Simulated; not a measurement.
# PO2 (phosphorus dioxide): UHF/STO-3G

Aim: the electronic atomisation energy of PO2 (phosphorus dioxide) at UHF/STO-3G, from 3 runs. 

Program for the calculation: unnamed code.

41 further runs of the same task are left out: 9 that didn't finish, 32 set aside as unsound or not needed.

## Step 1: The structure to begin with

PO2 has 3 atoms, charge 0, and is taken as a doublet. As SMILES, `[O]P=O`. The shape is that of a GFN2-xTB optimisation.

Bond lengths: O1–P2 1.464 Å, P2–O3 1.464 Å. Angles: O1–P2–O3 123.4°.

## Step 2: A single-point energy at UHF/STO-3G

The input, job.yaml:

```yaml
crystal:
  periodic: [false, false, false]
  atoms:
    - {symbol: O, position_ang: [0.331710, 1.226310, 0.317670]}
    - {symbol: P, position_ang: [-0.403940, 0.077030, -0.212130]}
    - {symbol: O, position_ang: [0.072230, -1.303340, -0.105540]}
basis:
  gaussian: {orbitals: STO-3G}
magnetization: {spin_polarized: true, initial_magnetization: 1}
hamiltonian: {xc: hf}
accuracy: high
```

Started as:

```console
$ dft run job.yaml --threads 1 --pin off --max-ram 2610MiB --events-out events.jsonl --progress --plain --runs-dir runs
```

The program printed:

```text
Warning: RAYON_NUM_THREADS=1 ignored (pool sized by the plan → 1); use --threads N
Functional definition: HF
  name "HF"
  exchange = exact_x
  correlation = 0
336 factors; integrals over basis functions are off by at most 2.4e-8 eV
mean field evaluation 1: about -13177.0443 eV, gradient 2.5e1 eV
mean field evaluation 2: about -13177.1010 eV, gradient 2.6e1 eV
mean field evaluation 4: about -13182.2171 eV, gradient 1.9e0 eV
mean field evaluation 8: about -13182.3025 eV, gradient 9.7e-2 eV
mean field evaluation 16: about -13182.3001 eV, gradient 9.1e-4 eV
mean field evaluation 32: about -13182.6769 eV, gradient 1.2e0 eV
mean field evaluation 64: about -13173.7869 eV, gradient 1.9e1 eV
mean field evaluation 96: about -13183.1378 eV, gradient 4.3e-5 eV
mean field evaluation 128: about -13183.0868 eV, gradient 4.5e-1 eV
mean field evaluation 160: about -13182.8828 eV, gradient 8.2e-1 eV
mean field evaluation 192: about -13183.1343 eV, gradient 9.1e-2 eV
mean field evaluation 224: about -13182.3001 eV, gradient 3.4e-4 eV
mean field -13183.13784665 eV, -484.4713800127 hartree, gradient 9.8e-8 eV, S^2 1.151596; 7 other end points of the search recorded, 0 dependent functions left out
reference -13183.13784665 eV, -484.4713800127 hartree; 16, 15 occupied and 3, 4 virtual orbitals, 336 factors
Total energy: -13183.13784665 eV, -484.4713800127 hartree
```

Wall time 0.49 s (1 thread of Arm Neoverse V2, shared host).

## Step 3: The O atom

The input, in.yaml:

```yaml
crystal:
  periodic: [false, false, false]
  atoms:
    - {symbol: O, position_ang: [0.000000, 0.000000, 0.000000]}
basis:
  gaussian:
    orbitals: STO-3G
magnetization:
  spin_polarized: true
  initial_magnetization: 2
hamiltonian:
  xc: hf
accuracy: high
```

Started as:

```console
$ dft run in.yaml --threads 1 --pin off --max-ram 2610MiB --events-out events.jsonl --progress --plain --runs-dir runs
```

The program printed:

```text
Warning: RAYON_NUM_THREADS=1 ignored (pool sized by the plan → 1); use --threads N
[... 4 set-up lines as earlier in the session ...]
15 factors; integrals over basis functions are off by at most 1.1e-9 eV
mean field evaluation 1: about -2008.3132 eV, gradient 1.7e-14 eV
mean field evaluation 2: about -2008.3132 eV, gradient 0.0e0 eV
mean field -2008.31323932 eV, -73.8041502613 hartree, gradient 0.0e0 eV, S^2 2.000000; 2 other end points of the search recorded, 0 dependent functions left out
reference -2008.31323932 eV, -73.8041502613 hartree; 5, 3 occupied and 0, 2 virtual orbitals, 15 factors
Total energy: -2008.31323932 eV, -73.8041502613 hartree
```

Run time: 0.04 s. Hardware: 1 thread of Arm Neoverse V2, shared host.

## Step 4: The P atom at the same level

The input, run.yaml:

```yaml
crystal:
  periodic: [false, false, false]
  atoms:
    - {symbol: P, position_ang: [0.000000, 0.000000, 0.000000]}
basis:
  gaussian: {orbitals: STO-3G}
magnetization: {spin_polarized: true, initial_magnetization: 3}
hamiltonian: {xc: hf}
accuracy: high
```

Run the same way, it converges to -336.86877 Eh (log not shown).

## Step 5: Results

At UHF/STO-3G:

| quantity | value |
| --- | --- |
| molecule: total energy | -484.47138 Eh |
| molecule: ⟨S²⟩ | 1.152 |
| O atom: total energy | -73.80415 Eh |
| O atom: ⟨S²⟩ | 2.000 |
| P atom: total energy | -336.86877 Eh |
| P atom: ⟨S²⟩ | 3.750 |
| electronic atomisation energy | -0.155 eV |

At this level the free atoms lie 0.15 eV (3.6 kcal/mol) below the molecule. In a minimal basis such a difference can be off by several eV, whatever the method. ⟨S²⟩ (molecule) is 1.15 where a pure doublet has 0.75: the reference is spin-contaminated.
